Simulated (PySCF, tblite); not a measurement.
# C7H7N: Lewis adducts, NMR shifts, part 3 of 4

tblite 0.8.0 and PySCF 2.14.0. Atoms count from 0.

## Step 18: NMR shifts: GIAO PBE0/pcSseg-1

What the job is given:

```
{"job": {"kind": "nmr", "xc": "PBE0", "basis": "pcSseg-1", "pop": false}, "charge": 0, "multiplicity": 1}
N      3.048354     0.496314     0.408042
C      2.057382    -0.253816     0.672287
C      0.647754    -0.126072     0.241691
C      0.197820     0.920297    -0.575934
C     -1.137830     0.997296    -0.954207
C     -2.046815     0.028607    -0.521077
C     -1.612078    -1.016704     0.292092
C     -0.272939    -1.090998     0.669443
H      2.776378     1.283709    -0.189703
H      2.256636    -1.130346     1.312382
H      0.897369     1.686021    -0.922735
H     -1.476202     1.817790    -1.591219
H     -3.096020     0.091394    -0.819426
H     -2.318573    -1.776788     0.633482
H      0.071621    -1.909959     1.307203
```

With the program's defaults for keys left out, this is: GIAO PBE0/pcSseg-1 NMR shielding, non-relativistic, gas phase.

Output:

```text
coarse grid: 13008 points
cycle   1  E = -325.1711850663  dE =  1.266e+00  |g| = 4.169e-01  |ddm| = 3.842e+00
cycle   2  E = -325.1333373923  dE =  3.785e-02  |g| = 6.087e-01  |ddm| = 1.332e+00
cycle   3  E = -325.2133077587  dE = -7.997e-02  |g| = 1.251e-01  |ddm| = 7.429e-01
cycle   4  E = -325.2169290250  dE = -3.621e-03  |g| = 3.632e-02  |ddm| = 1.631e-01
cycle   5  E = -325.2172351654  dE = -3.061e-04  |g| = 1.063e-02  |ddm| = 5.795e-02
cycle   6  E = -325.2172599330  dE = -2.477e-05  |g| = 4.129e-03  |ddm| = 1.296e-02
cycle   7  E = -325.2172644719  dE = -4.539e-06  |g| = 9.537e-04  |ddm| = 4.550e-03
final grid: 127056 points
cycle   8  E = -325.2628629207  dE = -3.267e-05  |g| = 7.344e-03  |ddm| = 5.072e-02
cycle   9  E = -325.2628610640  dE =  1.857e-06  |g| = 8.053e-03  |ddm| = 1.794e-02
cycle  10  E = -325.2628767228  dE = -1.566e-05  |g| = 1.490e-03  |ddm| = 8.896e-03
cycle  11  E = -325.2628772646  dE = -5.418e-07  |g| = 3.605e-04  |ddm| = 1.778e-03
cycle  12  E = -325.2628772936  dE = -2.904e-08  |g| = 8.822e-05  |ddm| = 4.647e-04
cycle  13  E = -325.2628772953  dE = -1.691e-09  |g| = 3.295e-05  |ddm| = 1.234e-04
cycle  14  E = -325.2628772955  dE = -2.293e-10  |g| = 1.310e-05  |ddm| = 4.479e-05
converged SCF energy = -325.2628772955

GIAO shielding tensors (ppm)
atom      isotropic    diamagn.    paramagn.     s11        s22        s33       span
  0 N      -74.133     324.929    -399.063   -389.370    -98.822    265.792    655.162
  1 C       11.086     246.955    -235.869   -101.130     28.627    105.761    206.891
  2 C       47.071     261.989    -214.919    -49.356     19.804    170.763    220.119
  3 C       57.486     252.957    -195.472    -50.972     36.256    187.173    238.145
  4 C       50.171     253.466    -203.296    -61.001     35.728    175.785    236.786
  5 C       47.225     254.120    -206.895    -64.401     32.400    173.675    238.076
  6 C       49.207     253.959    -204.752    -62.730     35.291    175.061    237.792
  7 C       47.240     251.865    -204.625    -52.578     28.221    166.078    218.657
  8 H       20.143      35.884     -15.741     11.824     21.414     27.192     15.368
  9 H       23.056      28.518      -5.462     20.146     22.336     26.686      6.540
 10 H       23.523      33.544     -10.021     19.431     23.570     27.568      8.137
 11 H       23.652      30.163      -6.510     20.109     24.103     26.744      6.635
 12 H       23.729      29.615      -5.886     20.576     23.980     26.631      6.055
 13 H       23.676      29.840      -6.164     20.465     23.966     26.596      6.131
 14 H       23.872      32.314      -8.442     20.864     23.682     27.070      6.206
```

Run time: 12 s. Hardware: 1 thread of Intel Xeon 6975P-C, shared host.

No reference compound was run at this level, so shieldings alone are listed. Atoms listed in one row are averaged.

```tsv
atoms	environment	σ (ppm)
C1	C=N carbon	11.1
C2	substituted aromatic carbon	47.1
C5	aromatic CH	47.2
C4, C6	aromatic CH	49.7
C3, C7	aromatic CH	52.4
H8	hydrogen on an imine nitrogen	20.14
H9	hydrogen on a C=N carbon	23.06
H11, H13	hydrogen on an aromatic CH	23.66
H10, H14	hydrogen on an aromatic CH	23.70
H12	hydrogen on an aromatic CH	23.73
N0	imine nitrogen	-74.1
```

Ring of atoms C2, C3, C4, C5, C6, C7: NICS(0) -8.3, NICS(1) -11.2, NICS(1)zz -27.9 ppm (means of both faces).

## Step 19: NMR shifts (C7H8N−): GIAO PBE0/pcSseg-1

What the job is given:

```
{"job": {"kind": "nmr", "xc": "PBE0", "basis": "pcSseg-1", "pop": false}, "charge": -1, "multiplicity": 1}
N      2.574586     1.093084     1.077529
C      2.124321    -0.184643     0.652356
C      0.683185    -0.168034     0.176261
C      0.327907     0.561908    -0.971234
C     -0.995948     0.662075    -1.386494
C     -2.021089     0.061757    -0.637391
C     -1.689877    -0.648629     0.514467
C     -0.350847    -0.771626     0.906013
H      1.921583     1.406961     1.805851
H      2.751920    -0.530576    -0.199939
H      1.129155     1.070275    -1.516845
H     -1.242587     1.217915    -2.297625
H     -3.065475     0.156425    -0.950841
H     -2.479067    -1.117194     1.113009
H     -0.089534    -1.344481     1.803239
H      2.184660    -1.039489     1.399221
```

Method: GIAO PBE0/pcSseg-1 NMR shielding, non-relativistic, gas phase.

Output:

```text
coarse grid: 13624 points
cycle   1  E = -325.6284890344  dE =  1.183e+00  |g| = 7.286e-01  |ddm| = 3.880e+00
cycle   2  E = -322.3387865730  dE =  3.290e+00  |g| = 2.674e+00  |ddm| = 1.296e+01
cycle   3  E = -325.7193968793  dE = -3.381e+00  |g| = 4.341e-01  |ddm| = 1.290e+01
cycle   4  E = -325.7763272805  dE = -5.693e-02  |g| = 1.623e-01  |ddm| = 8.331e-01
cycle   5  E = -325.7813247072  dE = -4.997e-03  |g| = 8.245e-02  |ddm| = 2.691e-01
cycle   6  E = -325.7828788771  dE = -1.554e-03  |g| = 3.096e-02  |ddm| = 1.365e-01
cycle   7  E = -325.7831895893  dE = -3.107e-04  |g| = 5.692e-03  |ddm| = 4.812e-02
cycle   8  E = -325.7831972416  dE = -7.652e-06  |g| = 2.308e-03  |ddm| = 1.142e-02
final grid: 132424 points
cycle   9  E = -325.8294212732  dE = -3.036e-05  |g| = 8.399e-03  |ddm| = 4.870e-02
cycle  10  E = -325.8294093799  dE =  1.189e-05  |g| = 1.076e-02  |ddm| = 2.364e-02
cycle  11  E = -325.8294396576  dE = -3.028e-05  |g| = 1.985e-03  |ddm| = 1.371e-02
cycle  12  E = -325.8294407575  dE = -1.100e-06  |g| = 3.482e-04  |ddm| = 2.839e-03
cycle  13  E = -325.8294407745  dE = -1.701e-08  |g| = 2.271e-04  |ddm| = 8.332e-04
cycle  14  E = -325.8294407879  dE = -1.333e-08  |g| = 4.270e-05  |ddm| = 4.514e-04
cycle  15  E = -325.8294407883  dE = -4.909e-10  |g| = 1.523e-05  |ddm| = 8.721e-05
converged SCF energy = -325.8294407883

GIAO shielding tensors (ppm)
atom      isotropic    diamagn.    paramagn.     s11        s22        s33       span
  0 N       17.882     322.306    -304.424   -361.405    178.382    236.669    598.074
  1 C      107.584     235.121    -127.537     80.063    105.751    136.937     56.874
  2 C       16.760     259.031    -242.271    -67.664    -61.486    179.429    247.093
  3 C       43.984     250.588    -206.604    -65.151     32.939    164.164    229.316
  4 C       56.043     254.086    -198.043    -49.519     53.993    163.655    213.174
  5 C       64.091     253.402    -189.310    -38.296     65.199    165.371    203.666
  6 C       54.680     253.444    -198.764    -52.086     52.729    163.397    215.483
  7 C       59.729     251.576    -191.847    -34.062     52.711    160.537    194.598
  8 H       30.869      34.374      -3.506     22.156     30.154     40.295     18.139
  9 H       26.226      27.966      -1.740     23.816     25.208     29.654      5.837
 10 H       23.891      31.770      -7.879     20.499     22.934     28.241      7.742
 11 H       24.942      31.170      -6.228     22.564     25.082     27.181      4.616
 12 H       25.342      30.862      -5.520     22.943     25.916     27.166      4.223
 13 H       25.028      31.009      -5.981     22.370     25.552     27.161      4.791
 14 H       25.121      33.000      -7.879     21.945     24.794     28.625      6.680
 15 H       26.295      28.019      -1.724     23.353     24.887     30.645      7.292
```

Run time: 14 s. Hardware: 1 thread of Intel Xeon 6975P-C, shared host; peak memory 1.1 GiB.

No reference compound was run at this level, so shieldings alone are listed. Atoms listed in one row are averaged.

```tsv
atoms	environment	σ (ppm)
C2	carbon bonded to 3 C	16.8
C3, C7	carbon bonded to 2 C, H	51.9
C4, C6	carbon bonded to 2 C, H	55.4
C5	carbon bonded to 2 C, H	64.1
C1	carbon bonded to C, N, 2 H	107.6
H10, H14	hydrogen on a carbon bonded to 2 C	24.51
H11, H13	hydrogen on a carbon bonded to 2 C	24.99
H12	hydrogen on a carbon bonded to 2 C	25.34
H9, H15	hydrogen on a carbon bonded to C, N	26.26
H8	hydrogen on a nitrogen bonded to C	30.87
N0	nitrogen bonded to C, H	17.9
```

Ring of atoms C2, C3, C4, C5, C6, C7: NICS(0) -4.3, NICS(1) -7.5, NICS(1)zz -17.0 ppm (means of both faces).

## Step 20: Spectra of the species

What the job is given:

```
{"job": {"kind": "la", "atoms": [1], "partners": ["H-", "F-"], "geom": {"xc": "PBE0", "basis": "ma-def2-SVP", "d3": "d3bj", "grid": 1}, "level": {"xc": "wB97X", "basis": "ma-def2-SVP", "d3": "d3bj", "solvents": ["dichloromethane"]}, "spectra": true}, "charge": 0, "multiplicity": 1}
N      3.048354     0.496314     0.408042
C      2.057382    -0.253816     0.672287
C      0.647754    -0.126072     0.241691
C      0.197820     0.920297    -0.575934
C     -1.137830     0.997296    -0.954207
C     -2.046815     0.028607    -0.521077
C     -1.612078    -1.016704     0.292092
C     -0.272939    -1.090998     0.669443
H      2.776378     1.283709    -0.189703
H      2.256636    -1.130346     1.312382
H      0.897369     1.686021    -0.922735
H     -1.476202     1.817790    -1.591219
H     -3.096020     0.091394    -0.819426
H     -2.318573    -1.776788     0.633482
H      0.071621    -1.909959     1.307203
```

Output:

```text
nmr N=Cc1ccccc1 +0: GIAO PBE0/pcSseg-1 NMR shielding, non-relativistic, gas phase
nmr [NH-]Cc1ccccc1 -1: GIAO PBE0/pcSseg-1 NMR shielding, non-relativistic, gas phase
```

Wall time 26 s (1 thread of Intel Xeon 6975P-C, shared host); peak memory 1.1 GiB.

This step only lists the spectra that were run on the species above.

## Step 21: Single point (C7H7N): BP86-D3(BJ)/6-311+G**

Geometry: PBE0-D3(BJ)/ma-def2-SVP.

Settings changed since step 20:

```diff
@@ -1,2 +1,2 @@
-{"job": {"kind": "la", "atoms": [1], "partners": ["H-", "F-"], "geom": {"xc": "PBE0", "basis": "ma-def2-SVP", "d3": "d3bj", "grid": 1}, "level": {"xc": "wB97X", "basis": "ma-def2-SVP", "d3": "d3bj", "solvents": ["dichloromethane"]}, "spectra": true}, "charge": 0, "multiplicity": 1}
+{"job": {"kind": "sp", "xc": "BP86", "basis": "6-311+G**", "d3": "d3bj", "grid": 2}, "charge": 0, "multiplicity": 1}
 N      3.048354     0.496314     0.408042
```

Output:

```text
coarse grid: 13008 points
cycle   1  E = -325.7267178401  dE =  9.935e-01  |g| = 5.631e-01  |ddm| = 6.855e+00
cycle   2  E = -325.5656180301  dE =  1.611e-01  |g| = 9.964e-01  |ddm| = 2.145e+01
cycle   3  E = -325.7921424533  dE = -2.265e-01  |g| = 2.866e-01  |ddm| = 1.822e+01
cycle   4  E = -325.8113852486  dE = -1.924e-02  |g| = 6.363e-02  |ddm| = 8.761e-01
cycle   5  E = -325.8123220726  dE = -9.368e-04  |g| = 2.058e-02  |ddm| = 5.434e-01
cycle   6  E = -325.8124056784  dE = -8.361e-05  |g| = 9.886e-03  |ddm| = 9.044e-02
cycle   7  E = -325.8124295514  dE = -2.387e-05  |g| = 3.356e-03  |ddm| = 3.173e-02
cycle   8  E = -325.8124327607  dE = -3.209e-06  |g| = 6.509e-04  |ddm| = 1.033e-02
final grid: 127056 points
cycle   9  E = -325.7962914284  dE = -5.030e-05  |g| = 5.454e-03  |ddm| = 5.317e-01
cycle  10  E = -325.7962733523  dE =  1.808e-05  |g| = 1.027e-02  |ddm| = 9.866e-02
cycle  11  E = -325.7962967371  dE = -2.338e-05  |g| = 2.901e-03  |ddm| = 7.065e-02
cycle  12  E = -325.7962988317  dE = -2.095e-06  |g| = 3.324e-04  |ddm| = 1.004e-02
cycle  13  E = -325.7962988350  dE = -3.268e-09  |g| = 2.953e-04  |ddm| = 1.445e-03
cycle  14  E = -325.7962988596  dE = -2.465e-08  |g| = 5.111e-05  |ddm| = 5.778e-04
cycle  15  E = -325.7962988602  dE = -5.964e-10  |g| = 2.097e-05  |ddm| = 2.282e-04
converged SCF energy = -325.7962988602
```

It took 20 s on 1 thread of Intel Xeon 6975P-C, shared host.

## Step 22: Single point (C7H8N−): BP86-D3(BJ)/6-311+G**

Geometry: PBE0-D3(BJ)/ma-def2-SVP.

What the job is given:

```
{"job": {"kind": "sp", "xc": "BP86", "basis": "6-311+G**", "d3": "d3bj", "grid": 2}, "charge": -1, "multiplicity": 1}
N      2.574586     1.093084     1.077529
C      2.124321    -0.184643     0.652356
C      0.683185    -0.168034     0.176261
C      0.327907     0.561908    -0.971234
C     -0.995948     0.662075    -1.386494
C     -2.021089     0.061757    -0.637391
C     -1.689877    -0.648629     0.514467
C     -0.350847    -0.771626     0.906013
H      1.921583     1.406961     1.805851
H      2.751920    -0.530576    -0.199939
H      1.129155     1.070275    -1.516845
H     -1.242587     1.217915    -2.297625
H     -3.065475     0.156425    -0.950841
H     -2.479067    -1.117194     1.113009
H     -0.089534    -1.344481     1.803239
H      2.184660    -1.039489     1.399221
```

Output:

```text
coarse grid: 13624 points
cycle   1  E = -326.1649103037  dE =  9.605e-01  |g| = 8.846e-01  |ddm| = 6.096e+00
cycle   2  E = -321.0738136647  dE =  5.091e+00  |g| = 2.827e+00  |ddm| = 1.762e+03
cycle   3  E = -326.2014624707  dE = -5.128e+00  |g| = 7.586e-01  |ddm| = 1.761e+03
cycle   4  E = -326.3779027877  dE = -1.764e-01  |g| = 2.881e-01  |ddm| = 7.972e+00
cycle   5  E = -326.3075221604  dE =  7.038e-02  |g| = 5.653e-01  |ddm| = 3.282e+01
cycle   6  E = -326.4010810437  dE = -9.356e-02  |g| = 1.365e-01  |ddm| = 1.879e+01
cycle   7  E = -326.4056725381  dE = -4.591e-03  |g| = 3.792e-02  |ddm| = 8.484e+00
cycle   8  E = -326.4060148168  dE = -3.423e-04  |g| = 2.023e-02  |ddm| = 2.093e+00
cycle   9  E = -326.4061141135  dE = -9.930e-05  |g| = 7.097e-03  |ddm| = 3.672e-01
cycle  10  E = -326.4061280103  dE = -1.390e-05  |g| = 3.417e-03  |ddm| = 3.031e-01
cycle  11  E = -326.4061312768  dE = -3.266e-06  |g| = 4.955e-04  |ddm| = 3.513e-02
final grid: 132424 points
cycle  12  E = -326.3898252699  dE = -5.547e-05  |g| = 5.342e-03  |ddm| = 1.457e+00
cycle  13  E = -326.3897607001  dE =  6.457e-05  |g| = 1.598e-02  |ddm| = 1.973e+00
cycle  14  E = -326.3898230450  dE = -6.234e-05  |g| = 5.677e-03  |ddm| = 1.589e+00
cycle  15  E = -326.3898330248  dE = -9.980e-06  |g| = 4.196e-04  |ddm| = 2.168e-01
cycle  16  E = -326.3898330654  dE = -4.065e-08  |g| = 2.433e-04  |ddm| = 3.178e-02
cycle  17  E = -326.3898330815  dE = -1.601e-08  |g| = 7.462e-05  |ddm| = 4.865e-03
cycle  18  E = -326.3898330829  dE = -1.464e-09  |g| = 2.852e-05  |ddm| = 3.333e-03
converged SCF energy = -326.3898330829
```

Wall time 25 s (1 thread of Intel Xeon 6975P-C, shared host).

## Step 23: Single point (C₇H₈N−): BP86-D3(BJ)/6-311+G** in water

Geometry: PBE0-D3(BJ)/ma-def2-SVP.

Settings changed since step 22:

```diff
@@ -1,2 +1,2 @@
-{"job": {"kind": "sp", "xc": "BP86", "basis": "6-311+G**", "d3": "d3bj", "grid": 2}, "charge": -1, "multiplicity": 1}
+{"job": {"kind": "sp", "xc": "BP86", "basis": "6-311+G**", "d3": "d3bj", "grid": 2, "solvent": "water"}, "charge": -1, "multiplicity": 1}
 N      2.574586     1.093084     1.077529
```

Output:

```text
final grid: 132424 points
cycle   1  E = -326.4804721751  dE = -7.047e-04  |g| = 1.835e-01  |ddm| = 3.391e+01
cycle   2  E = -326.3863711505  dE =  9.410e-02  |g| = 6.174e-01  |ddm| = 6.642e+00
cycle   3  E = -326.4895749315  dE = -1.032e-01  |g| = 4.336e-02  |ddm| = 6.390e+00
cycle   4  E = -326.4900218184  dE = -4.469e-04  |g| = 1.961e-02  |ddm| = 1.863e-01
cycle   5  E = -326.4900986621  dE = -7.684e-05  |g| = 9.469e-03  |ddm| = 1.952e-01
cycle   6  E = -326.4901236228  dE = -2.496e-05  |g| = 1.611e-03  |ddm| = 3.256e-02
cycle   7  E = -326.4901241910  dE = -5.683e-07  |g| = 5.267e-04  |ddm| = 2.580e-02
cycle   8  E = -326.4901242030  dE = -1.192e-08  |g| = 2.914e-04  |ddm| = 9.129e-03
cycle   9  E = -326.4901242688  dE = -6.587e-08  |g| = 7.659e-05  |ddm| = 4.363e-03
cycle  10  E = -326.4901242702  dE = -1.346e-09  |g| = 3.347e-05  |ddm| = 1.117e-03
converged SCF energy = -326.4901242702
```

Run time: 10 s. Hardware: 1 thread of Intel Xeon 6975P-C, shared host; peak memory 1.2 GiB.

## Step 24: Single point (C₇H₇N): BP86-D3(BJ)/6-311+G** in water

Geometry: PBE0-D3(BJ)/ma-def2-SVP.

What the job is given:

```
{"job": {"kind": "sp", "xc": "BP86", "basis": "6-311+G**", "d3": "d3bj", "grid": 2, "solvent": "water"}, "charge": 0, "multiplicity": 1}
N      3.048354     0.496314     0.408042
C      2.057382    -0.253816     0.672287
C      0.647754    -0.126072     0.241691
C      0.197820     0.920297    -0.575934
C     -1.137830     0.997296    -0.954207
C     -2.046815     0.028607    -0.521077
C     -1.612078    -1.016704     0.292092
C     -0.272939    -1.090998     0.669443
H      2.776378     1.283709    -0.189703
H      2.256636    -1.130346     1.312382
H      0.897369     1.686021    -0.922735
H     -1.476202     1.817790    -1.591219
H     -3.096020     0.091394    -0.819426
H     -2.318573    -1.776788     0.633482
H      0.071621    -1.909959     1.307203
```

Output:

```text
final grid: 127056 points
cycle   1  E = -325.8068662913  dE = -8.491e-04  |g| = 6.290e-02  |ddm| = 3.749e+00
cycle   2  E = -325.8019176754  dE =  4.949e-03  |g| = 1.615e-01  |ddm| = 5.391e-01
cycle   3  E = -325.8077711547  dE = -5.853e-03  |g| = 1.482e-02  |ddm| = 4.208e-01
cycle   4  E = -325.8078269003  dE = -5.575e-05  |g| = 3.960e-03  |ddm| = 5.537e-02
cycle   5  E = -325.8078296875  dE = -2.787e-06  |g| = 2.241e-03  |ddm| = 2.624e-02
cycle   6  E = -325.8078310549  dE = -1.367e-06  |g| = 3.701e-04  |ddm| = 8.387e-03
cycle   7  E = -325.8078311047  dE = -4.982e-08  |g| = 1.767e-04  |ddm| = 2.420e-03
cycle   8  E = -325.8078310665  dE =  3.815e-08  |g| = 3.806e-05  |ddm| = 7.463e-04
cycle   9  E = -325.8078310668  dE = -3.087e-10  |g| = 1.622e-05  |ddm| = 4.595e-04
converged SCF energy = -325.8078310668
```

Wall time 8.5 s (1 thread of Intel Xeon 6975P-C, shared host); peak memory 1.2 GiB.

## Step 25: Single point (H−): BP86-D3(BJ)/aug-cc-pVQZ in water

Geometry: atom.

What the job is given:

```
{"job": {"kind": "sp", "xc": "BP86", "basis": "aug-cc-pVQZ", "d3": "d3bj", "grid": 2, "solvent": "water"}, "charge": -1, "multiplicity": 1}
H      0.000000     0.000000     0.000000
```

Output:

```text
final grid: 5376 points
cycle   1  E = -0.6554039880  dE = -2.641e-02  |g| = 1.403e-01  |ddm| = 1.171e+00
cycle   2  E = -0.6604630928  dE = -5.059e-03  |g| = 7.259e-02  |ddm| = 6.139e-01
cycle   3  E = -0.6636210254  dE = -3.158e-03  |g| = 6.511e-03  |ddm| = 2.347e-01
cycle   4  E = -0.6636379097  dE = -1.688e-05  |g| = 2.023e-04  |ddm| = 1.671e-02
cycle   5  E = -0.6636379238  dE = -1.411e-08  |g| = 2.998e-06  |ddm| = 4.926e-04
cycle   6  E = -0.6636379238  dE = -1.110e-11  |g| = 2.156e-07  |ddm| = 3.170e-05
converged SCF energy = -0.6636379238
```

It took 0.05 s on 1 thread of Intel Xeon 6975P-C, shared host.

[end of part 3 of 4]
